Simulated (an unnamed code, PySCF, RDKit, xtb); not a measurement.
# Solving CH4AlInO, step by step, part 2 of 2

Task: start from the formula CH4AlInO, draw up candidate structures, narrow them down in stages, and characterise the one that lies lowest at 298.15 K.

xtb, the unnamed code and PySCF; isolated molecules.

## 11. Energies at the top level

Single points at CCSD(T)/def2-SVP + MP2/def2-TZVPP - MP2/def2-SVP on the refined geometries decide the order.

c938a, CCSD(T)/def2-SVP:

Contents of input.yaml:

```yaml
crystal:
  periodic: [false, false, false]
  atoms:
    - symbol: C
      position_ang: [-1.505611, -0.868669, 0.599650]
    - symbol: Al
      position_ang: [-1.161090, 0.526839, -0.733783]
    - symbol: In
      position_ang: [0.851163, 3.594149, 0.006299]
    - symbol: O
      position_ang: [-0.240757, 1.909396, -0.369607]
    - symbol: H
      position_ang: [-1.124173, -1.845918, 0.252582]
    - symbol: H
      position_ang: [-1.045943, -0.654393, 1.578110]
    - symbol: H
      position_ang: [-2.591216, -1.001791, 0.756942]
    - symbol: H
      position_ang: [-1.751776, 0.378462, -2.204739]
basis:
  gaussian:
    orbitals: def2-SVP
correlation:
  method: ccsd_t
  frozen_orbitals: {C: 1, Al: 5, In: 4, O: 1, H: 0}
```

Run with:

```
$ dft run input.yaml --threads 1 --pin off --max-ram 2610MiB --events-out events.jsonl --progress --plain --runs-dir runs
```

The program printed, cut to the lines that bear on the results:

```text
Warning: RAYON_NUM_THREADS=1 ignored (pool sized by the plan → 1); use --threads N
Functional definition: HF
  name "HF"
[...]
980 factors; integrals over basis functions are off by at most 1.1e-3 eV
[...]
mean field -14860.70959340 eV, -546.1210046065 hartree, gradient 2.5e-6 eV, S^2 0.000000; 0 other end points of the search recorded, 0 dependent functions left out
11 core orbitals not correlated: weight in the atoms' cores, before any rotation towards them, 1.000 or more for the frozen orbitals, at most 0.000 for the correlated occupied ones
reference -14860.70959340 eV, -546.1210046065 hartree; 15, 15 occupied and 66, 66 virtual orbitals, 980 factors
second order -12.64650490 eV of doubles, -0.00000000 eV of singles
cycle   1  -13.03084392 eV  change   -3.8e-1 eV  update   1.3e-1
[...]
cycle  10  -13.62630139 eV  change    8.5e-6 eV  update   2.2e-5
perturbative correction -0.40199679 eV, -0.0147731096 hartree
Total energy: -14874.73789157 eV, -546.6365350558 hartree
```

It took 8.7 s on 1 thread of Intel Xeon Platinum 8488C (Sapphire Rapids), shared host.

## 12. c938a at MP2/def2-TZVPP

Contents of input.yaml:

```yaml
basis:
  gaussian:
    orbitals: def2-TZVPP
crystal:
  periodic: [false, false, false]
  atoms:
    - {symbol: C, position_ang: [-1.505611, -0.868669, 0.599650]}
    - {symbol: Al, position_ang: [-1.161090, 0.526839, -0.733783]}
    - {symbol: In, position_ang: [0.851163, 3.594149, 0.006299]}
    - {symbol: O, position_ang: [-0.240757, 1.909396, -0.369607]}
    - {symbol: H, position_ang: [-1.124173, -1.845918, 0.252582]}
    - {symbol: H, position_ang: [-1.045943, -0.654393, 1.578110]}
    - {symbol: H, position_ang: [-2.591216, -1.001791, 0.756942]}
    - {symbol: H, position_ang: [-1.751776, 0.378462, -2.204739]}
correlation:
  method: mp2
  frozen_orbitals: {C: 1, Al: 5, In: 4, O: 1, H: 0}
```

Run with:

```
$ dft run input.yaml --threads 1 --pin off --max-ram 2610MiB --events-out events.jsonl --progress --plain --runs-dir runs
```

The program printed, cut to the lines that bear on the results:

```text
Warning: RAYON_NUM_THREADS=1 ignored (pool sized by the plan → 1); use --threads N
Functional definition: HF
  name "HF"
[...]
1433 factors; integrals over basis functions are off by at most 9.1e-4 eV
[...]
mean field -14866.95007204 eV, -546.3503379667 hartree, gradient 2.8e-6 eV, S^2 0.000000; 0 other end points of the search recorded, 0 dependent functions left out
11 core orbitals not correlated: weight in the atoms' cores, before any rotation towards them, 1.000 or more for the frozen orbitals, at most 0.000 for the correlated occupied ones
reference -14866.95007204 eV, -546.3503379667 hartree; 15, 15 occupied and 184, 184 virtual orbitals, 1433 factors
second order -20.91127899 eV of doubles, -0.00000000 eV of singles
Total energy: -14887.86135103 eV, -547.1188132955 hartree
```

Wall time 7.2 s (1 thread of Intel Xeon Platinum 8488C (Sapphire Rapids), shared host).

## 13. c841 at CCSD(T)/def2-SVP

Contents of input.yaml:

```yaml
crystal:
  periodic: [false, false, false]
  atoms:
    - {symbol: C, position_ang: [-0.067002, -1.134438, -0.186745]}
    - {symbol: Al, position_ang: [-0.368204, 0.544492, 0.791956]}
    - {symbol: In, position_ang: [2.337590, -0.405657, -2.003738]}
    - {symbol: O, position_ang: [0.868633, 0.006350, -0.528941]}
    - {symbol: H, position_ang: [0.291280, 0.735211, 2.227711]}
    - {symbol: H, position_ang: [0.493782, -1.985124, 0.231950]}
    - {symbol: H, position_ang: [-1.454461, 1.574169, 0.251102]}
    - {symbol: H, position_ang: [-0.655349, -1.432925, -1.068913]}
basis:
  gaussian: {orbitals: def2-SVP}
correlation: {method: ccsd_t, frozen_orbitals: {C: 1, Al: 5, In: 4, O: 1, H: 0}}
```

Run with:

```
$ dft run input.yaml --threads 1 --pin off --max-ram 2610MiB --events-out events.jsonl --progress --plain --runs-dir runs
```

The program printed, cut to the lines that bear on the results:

```text
Warning: RAYON_NUM_THREADS=1 ignored (pool sized by the plan → 1); use --threads N
Functional definition: HF
  name "HF"
[...]
980 factors; integrals over basis functions are off by at most 1.0e-3 eV
[...]
mean field -14858.48514728 eV, -546.0392577197 hartree, gradient 1.1e-6 eV, S^2 0.000000; 0 other end points of the search recorded, 0 dependent functions left out
11 core orbitals not correlated: weight in the atoms' cores, before any rotation towards them, 1.000 or more for the frozen orbitals, at most 0.000 for the correlated occupied ones
reference -14858.48514728 eV, -546.0392577197 hartree; 15, 15 occupied and 66, 66 virtual orbitals, 980 factors
second order -12.56564076 eV of doubles, -0.00000000 eV of singles
cycle   1  -13.06133676 eV  change   -5.0e-1 eV  update   1.1e-1
[...]
cycle  10  -13.66697164 eV  change    3.9e-6 eV  update   2.3e-5
perturbative correction -0.41075876 eV, -0.0150951062 hartree
Total energy: -14872.56287769 eV, -546.5566047699 hartree
```

It took 9.3 s on 1 thread of Intel Xeon Platinum 8488C (Sapphire Rapids), shared host.

## 14. The ranking

Energies in kcal/mol from c938a; G adds the thermal terms to the CCSD(T)/def2-SVP + MP2/def2-TZVPP - MP2/def2-SVP energy.

```csv
label,SMILES,spin,B3LYP-D3(BJ)/def2-SVP,HF/def2-SVP,MP2/def2-SVP,CCSD(T)/def2-SVP + MP2/def2-TZVPP - MP2/def2-SVP,G,share at equilibrium,T1
c938a,[CH3][AlH][O][In],singlet,0.0,0.0,0.0,0.0,0.0,100.0 %,0.016
c841,[In][O]1[CH2][AlH2]1 ‡,singlet,48.9,51.3,53.2,52.2,51.5,< 0.1 %,0.014
c344ar,[In][O]1[CH2][AlH2]1 ‡,singlet,49.2,55.2,54.3,52.7,52.5,< 0.1 %,0.015
```

‡ marks the bonded skeleton alone, with all bonds drawn single: no Lewis structure was assigned that passes a check against the bond lengths.

Lowest found: c938a, `[CH3][AlH][O][In]`, a singlet of point group Cs. Bond lengths: C1–Al2 1.961 Å, Al2–O4 1.700 Å, In3–O4 2.043 Å, C1–H5 1.105 Å, C1–H6 1.102 Å, C1–H7 1.105 Å, Al2–H8 1.592 Å. Angles: C1–Al2–O4 121.9°, Al2–O4–In3 178.1°, C1–Al2–H8 119.8°, O4–Al2–H8 118.3°, Al2–C1–H5 110.8°, Al2–C1–H6 113.1°, Al2–C1–H7 110.8°, H5–C1–H6 107.9°, H5–C1–H7 106.1°, H6–C1–H7 107.9°.

```xyz
8

C    -1.5056   -0.8687    0.5997
Al   -1.1611    0.5268   -0.7338
In    0.8512    3.5941    0.0063
O    -0.2408    1.9094   -0.3696
H    -1.1242   -1.8459    0.2526
H    -1.0459   -0.6544    1.5781
H    -2.5912   -1.0018    0.7569
H    -1.7518    0.3785   -2.2047
```

## 15. Density, orbitals and dipole (PBE0/def2-TZVPD)

Contents of input.yaml:

```yaml
crystal:
  periodic: [false, false, false]
  atoms:
    - symbol: C
      position_ang: [-1.505611, -0.868669, 0.599650]
    - symbol: Al
      position_ang: [-1.161090, 0.526839, -0.733783]
    - symbol: In
      position_ang: [0.851163, 3.594149, 0.006299]
    - symbol: O
      position_ang: [-0.240757, 1.909396, -0.369607]
    - symbol: H
      position_ang: [-1.124173, -1.845918, 0.252582]
    - symbol: H
      position_ang: [-1.045943, -0.654393, 1.578110]
    - symbol: H
      position_ang: [-2.591216, -1.001791, 0.756942]
    - symbol: H
      position_ang: [-1.751776, 0.378462, -2.204739]
basis:
  gaussian: {orbitals: def2-TZVPD}
output: {forces: true, orbitals: {seedname: orbitals}}
hamiltonian: {xc: pbe0}
```

Run with:

```
$ dft run input.yaml --threads 1 --pin off --max-ram 2610MiB --events-out events.jsonl --progress --plain --runs-dir runs
```

The program printed, cut to the lines that bear on the results:

```text
Warning: RAYON_NUM_THREADS=1 ignored (pool sized by the plan → 1); use --threads N
Functional definition: PBE0
  name "PBE0"
[...]
1369 factors; their error is unknown
[...]
mean field -14917.58522681 eV, -548.2111455827 hartree, gradient 3.1e-5 eV, S^2 0.000000; 0 other end points of the search recorded, 0 dependent functions left out
[...]
reference -14917.58527113 eV, -548.2111472116 hartree; 26, 26 occupied and 186, 186 virtual orbitals, 1369 factors
[...]
Atom 3 at    -0.240757     1.909396    -0.369607 Å, force    -0.019700    -0.024954    -0.009068 eV/Å
Atom 4 at    -1.124173    -1.845918     0.252582 Å, force    -0.103623     0.260493     0.095632 eV/Å
Atom 5 at    -1.045943    -0.654393     1.578110 Å, force    -0.129655    -0.060519    -0.275977 eV/Å
Atom 6 at    -2.591216    -1.001791     0.756942 Å, force     0.291960     0.033115    -0.040319 eV/Å
Atom 7 at    -1.751776     0.378462    -2.204739 Å, force    -0.010253    -0.008492    -0.015447 eV/Å
Dipole moment:     0.258917     0.344312     0.181449 e Å
```

It took 11 s on 1 thread of Intel Xeon Platinum 8488C (Sapphire Rapids), shared host.

## 16. Frequencies after a tight-binding relaxation (GFN2-xTB)

Contents of start.xyz:

```xyz
8
c938a
C     -1.505611    -0.868669     0.599650
Al    -1.161090     0.526839    -0.733783
In     0.851163     3.594149     0.006299
O     -0.240757     1.909396    -0.369607
H     -1.124173    -1.845918     0.252582
H     -1.045943    -0.654393     1.578110
H     -2.591216    -1.001791     0.756942
H     -1.751776     0.378462    -2.204739
```

Run with:

```
$ xtb start.xyz --gfn 2 --ohess tight
```

The program printed, cut to the lines that bear on the results:

```text
[...]
         ::                     SUMMARY                     ::
         :::::::::::::::::::::::::::::::::::::::::::::::::::::
         :: total energy             -10.658612500110 Eh    ::
         :: gradient norm              0.000052444593 Eh/a0 ::
         :: HOMO-LUMO gap              4.624261160249 eV    ::
         ::.................................................::
         :: SCC energy               -10.740486935973 Eh    ::
         :: -> isotropic ES            0.075193079566 Eh    ::
         :: -> anisotropic ES          0.010633768977 Eh    ::
         :: -> anisotropic XC         -0.003038348561 Eh    ::
         :: -> dispersion             -0.004213963656 Eh    ::
         :: repulsion energy           0.081874435863 Eh    ::
         :: add. restraining           0.000000000000 Eh    ::
         :: total charge              -0.000000000000 e     ::
         :::::::::::::::::::::::::::::::::::::::::::::::::::::
[...]
          | TOTAL ENERGY              -10.658612500110 Eh   |
          | TOTAL ENTHALPY            -10.607721832486 Eh   |
          | TOTAL FREE ENERGY         -10.647387580177 Eh   |
          | GRADIENT NORM               0.000052463447 Eh/α |
[...]
```

## 17. Electronic excitations (TD-CAM-B3LYP/def2-SVPD)

An in-house driver calls PySCF's response routines at TD-CAM-B3LYP/def2-SVPD; it has no typed input.

The program printed:

```text
coarse grid: 34688 points
cycle   1  E = -546.0118227348  dE = -1.924e+01  |g| = 2.113e+00  |ddm| = 3.414e+01
cycle   2  E = -473.6678016977  dE =  7.234e+01  |g| = 1.001e+01  |ddm| = 1.270e+02
cycle   3  E = -547.9676436984  dE = -7.430e+01  |g| = 9.267e-01  |ddm| = 1.439e+02
cycle   4  E = -548.0809603438  dE = -1.133e-01  |g| = 6.951e-01  |ddm| = 6.022e+00
cycle   5  E = -548.1675925698  dE = -8.663e-02  |g| = 1.827e-01  |ddm| = 1.736e+00
cycle   6  E = -548.1739236459  dE = -6.331e-03  |g| = 7.381e-02  |ddm| = 4.184e-01
cycle   7  E = -548.1760522270  dE = -2.129e-03  |g| = 1.648e-02  |ddm| = 1.977e-01
cycle   8  E = -548.1761590210  dE = -1.068e-04  |g| = 5.136e-03  |ddm| = 1.176e-01
cycle   9  E = -548.1761668661  dE = -7.845e-06  |g| = 9.950e-04  |ddm| = 4.184e-02
final grid: 69840 points
cycle  10  E = -548.1762241630  dE = -3.678e-07  |g| = 6.744e-04  |ddm| = 6.968e-03
cycle  11  E = -548.1762241853  dE = -2.229e-08  |g| = 6.700e-04  |ddm| = 2.113e-03
cycle  12  E = -548.1762242988  dE = -1.135e-07  |g| = 1.006e-04  |ddm| = 7.887e-04
cycle  13  E = -548.1762243009  dE = -2.099e-09  |g| = 5.252e-05  |ddm| = 1.827e-04
cycle  14  E = -548.1762243018  dE = -9.256e-10  |g| = 6.003e-06  |ddm| = 1.457e-04
converged SCF energy = -548.1762243018

Static polarisability (au): isotropic 85.536, principal 70.995 79.356 106.258

Singlet excitations
state   eV       nm        f      main configurations
  1   5.0757    244.3   0.20337   H->L 0.96
  2   5.1125    242.5   0.19432   H->L+1 0.95
  3   5.2374    236.7   0.00680   H-1->L 0.75, H-3->L 0.21
  4   5.4636    226.9   0.01088   H-1->L+1 0.65, H-3->L+1 0.15, H-2->L 0.15
  5   5.7373    216.1   0.00287   H-1->L+3 0.77, H-2->L+1 0.13
  6   5.8332    212.5   0.00044   H-2->L+1 0.84, H-1->L+3 0.12
  7   6.1087    203.0   0.00686   H-2->L 0.69, H->L+2 0.12, H-1->L+1 0.11
  8   6.3680    194.7   0.12613   H-1->L+2 0.71, H->L+2 0.15

Triplet excitations (Tamm-Dancoff, eV): 3.6603 3.7012 5.0561
```

The roots found:

```csv
excited state,energy (eV),strength
1,5.076,0.2034
2,5.112,0.1943
3,5.237,0.0068
4,5.464,0.0109
5,5.737,0.0029
6,5.833,0.0004
7,6.109,0.0069
8,6.368,0.1261
```

## 18. The cation at the same geometry (PBE0/def2-TZVPD)

Contents of input.yaml:

```yaml
crystal:
  periodic: [false, false, false]
  atoms:
    - {symbol: C, position_ang: [-1.505611, -0.868669, 0.599650]}
    - {symbol: Al, position_ang: [-1.161090, 0.526839, -0.733783]}
    - {symbol: In, position_ang: [0.851163, 3.594149, 0.006299]}
    - {symbol: O, position_ang: [-0.240757, 1.909396, -0.369607]}
    - {symbol: H, position_ang: [-1.124173, -1.845918, 0.252582]}
    - {symbol: H, position_ang: [-1.045943, -0.654393, 1.578110]}
    - {symbol: H, position_ang: [-2.591216, -1.001791, 0.756942]}
    - {symbol: H, position_ang: [-1.751776, 0.378462, -2.204739]}
basis:
  gaussian:
    orbitals: def2-TZVPD
hamiltonian:
  xc: pbe0
total_charge: 1
magnetization:
  spin_polarized: true
  initial_magnetization: 1
```

Run with:

```
$ dft run input.yaml --threads 1 --pin off --max-ram 2610MiB --events-out events.jsonl --progress --plain --runs-dir runs
```

The program printed, cut to the lines that bear on the results:

```text
Warning: RAYON_NUM_THREADS=1 ignored (pool sized by the plan → 1); use --threads N
Functional definition: PBE0
  name "PBE0"
[...]
1369 factors; their error is unknown
[...]
mean field -14908.77377154 eV, -547.8873305743 hartree, gradient 2.7e-5 eV, S^2 0.762237; 5 other end points of the search recorded, 0 dependent functions left out
reference -14908.77380793 eV, -547.8873319117 hartree; 26, 25 occupied and 186, 187 virtual orbitals, 1369 factors
Total energy: -14908.77380793 eV, -547.8873319117 hartree
```

Run time: 43 s. Hardware: 1 thread of Intel Xeon Platinum 8488C (Sapphire Rapids), shared host; peak memory 0.69 GiB.

Difference from the parent: 8.81 eV.

## 19. The anion at the same geometry (PBE0/def2-TZVPD)

Contents of input.yaml:

```yaml
basis:
  gaussian:
    orbitals: def2-TZVPD
crystal:
  periodic: [false, false, false]
  atoms:
    - symbol: C
      position_ang: [-1.505611, -0.868669, 0.599650]
    - symbol: Al
      position_ang: [-1.161090, 0.526839, -0.733783]
    - symbol: In
      position_ang: [0.851163, 3.594149, 0.006299]
    - symbol: O
      position_ang: [-0.240757, 1.909396, -0.369607]
    - symbol: H
      position_ang: [-1.124173, -1.845918, 0.252582]
    - symbol: H
      position_ang: [-1.045943, -0.654393, 1.578110]
    - symbol: H
      position_ang: [-2.591216, -1.001791, 0.756942]
    - symbol: H
      position_ang: [-1.751776, 0.378462, -2.204739]
total_charge: -1
magnetization:
  spin_polarized: true
  initial_magnetization: 1
hamiltonian:
  xc: {name: PBE0}
scf:
  lower_state_search: off
```

Run with:

```
$ dft run input.yaml --threads 1 --pin off --max-ram 2610MiB --events-out events.jsonl --progress --plain --runs-dir runs
```

The program printed, cut to the lines that bear on the results:

```text
Warning: RAYON_NUM_THREADS=1 ignored (pool sized by the plan → 1); use --threads N
Functional definition: PBE0
  name "PBE0"
[...]
1369 factors; their error is unknown
[...]
mean field -14917.58114270 eV, -548.2109954946 hartree, gradient 2.8e-6 eV, S^2 0.754011; 0 other end points of the search recorded, 0 dependent functions left out
reference -14917.58118626 eV, -548.2109970954 hartree; 27, 26 occupied and 185, 186 virtual orbitals, 1369 factors
Total energy: -14917.58118626 eV, -548.2109970954 hartree
Checks for a lower state left out: stability, starts, cluster_reference, orbital_swaps, neighbouring_geometries, increment
```

It took 21 s on 1 thread of Intel Xeon Platinum 8488C (Sapphire Rapids), shared host; peak memory 0.93 GiB.

Parent less the species with the added electron: 0.00 eV. The extra electron isn't bound at this geometry, so the number measures the basis, not the molecule.

## 20. The triplet at the same geometry (PBE0/def2-TZVPD)

Contents of input.yaml:

```yaml
crystal:
  periodic: [false, false, false]
  atoms:
    - {symbol: C, position_ang: [-1.505611, -0.868669, 0.599650]}
    - {symbol: Al, position_ang: [-1.161090, 0.526839, -0.733783]}
    - {symbol: In, position_ang: [0.851163, 3.594149, 0.006299]}
    - {symbol: O, position_ang: [-0.240757, 1.909396, -0.369607]}
    - {symbol: H, position_ang: [-1.124173, -1.845918, 0.252582]}
    - {symbol: H, position_ang: [-1.045943, -0.654393, 1.578110]}
    - {symbol: H, position_ang: [-2.591216, -1.001791, 0.756942]}
    - {symbol: H, position_ang: [-1.751776, 0.378462, -2.204739]}
basis:
  gaussian:
    orbitals: def2-TZVPD
magnetization:
  spin_polarized: true
  initial_magnetization: 2
hamiltonian:
  xc: pbe0
```

Run with:

```
$ dft run input.yaml --threads 1 --pin off --max-ram 2610MiB --events-out events.jsonl --progress --plain --runs-dir runs
```

The program printed, cut to the lines that bear on the results:

```text
Warning: RAYON_NUM_THREADS=1 ignored (pool sized by the plan → 1); use --threads N
Functional definition: PBE0
  name "PBE0"
[...]
1369 factors; their error is unknown
[...]
mean field -14914.01510383 eV, -548.0799459832 hartree, gradient 4.8e-6 eV, S^2 2.004153; 6 other end points of the search recorded, 0 dependent functions left out
reference -14914.01514998 eV, -548.0799476792 hartree; 27, 25 occupied and 185, 187 virtual orbitals, 1369 factors
Total energy: -14914.01514998 eV, -548.0799476792 hartree
```

It took 91 s on 1 thread of Intel Xeon Platinum 8488C (Sapphire Rapids), shared host; peak memory 0.91 GiB.

It lies 3.57 eV above the singlet.

## 21. Outcome

This closing draws on all 2 parts.

| quantity | value |
| --- | --- |
| lowest structure found | [CH3][AlH][O][In], singlet, Cs |
| next finalist | [In][O]1[CH2][AlH2]1 ‡, singlet, 51.5 kcal/mol higher in G |
| share at equilibrium, among the finalists | 100.0 % |
| funnel | 242 starts, 155 minima at GFN2-xTB, 8 screening runs, 3 rescued, 3 relaxed, 3 ranked |
| harmonic wavenumbers, lowest and highest (B3LYP-D3(BJ)/def2-SVP) | 39 and 3113 cm⁻¹ |
| rotational constants, same geometry | 0.559, 0.02905, 0.02776 cm⁻¹ |
| dipole moment (PBE0/def2-TZVPD) | 2.25 D |
| HOMO energy (PBE0/def2-TZVPD) | -7.10 eV |
| LUMO energy (PBE0/def2-TZVPD) | -1.39 eV |
| HOMO–LUMO gap (PBE0/def2-TZVPD) | 5.71 eV |
| lowest excitation (TD-CAM-B3LYP/def2-SVPD) | 5.08 eV (f = 0.203) |
| lowest triplet excitation, same level, Tamm-Dancoff | 3.66 eV |
| vertical ionisation energy | 8.81 eV |
| vertical electron affinity | 0.00 eV (unbound: the value depends on the basis) |
| vertical triplet less singlet | +3.57 eV |

**Reading.** `[CH3][AlH][O][In]` comes out lowest. Among the finalists first place is clear (51.5 kcal/mol); structures outside the list aren't covered. B3LYP-D3(BJ)/def2-SVP, HF/def2-SVP and MP2/def2-SVP already put its bonding pattern lowest among the structures in one piece. Spin-orbit coupling, which matters for elements this heavy, is left out. Lowest found is not proven lowest: the search is finite, and each finalist counts with one conformer. Patterns outside the rules of the enumeration were met only by chance. The lowest isomer need not be the one that is made and kept in a bottle, which depends on barriers.

‡ marks the bonded skeleton alone, with all bonds drawn single: no Lewis structure was assigned that passes a check against the bond lengths.
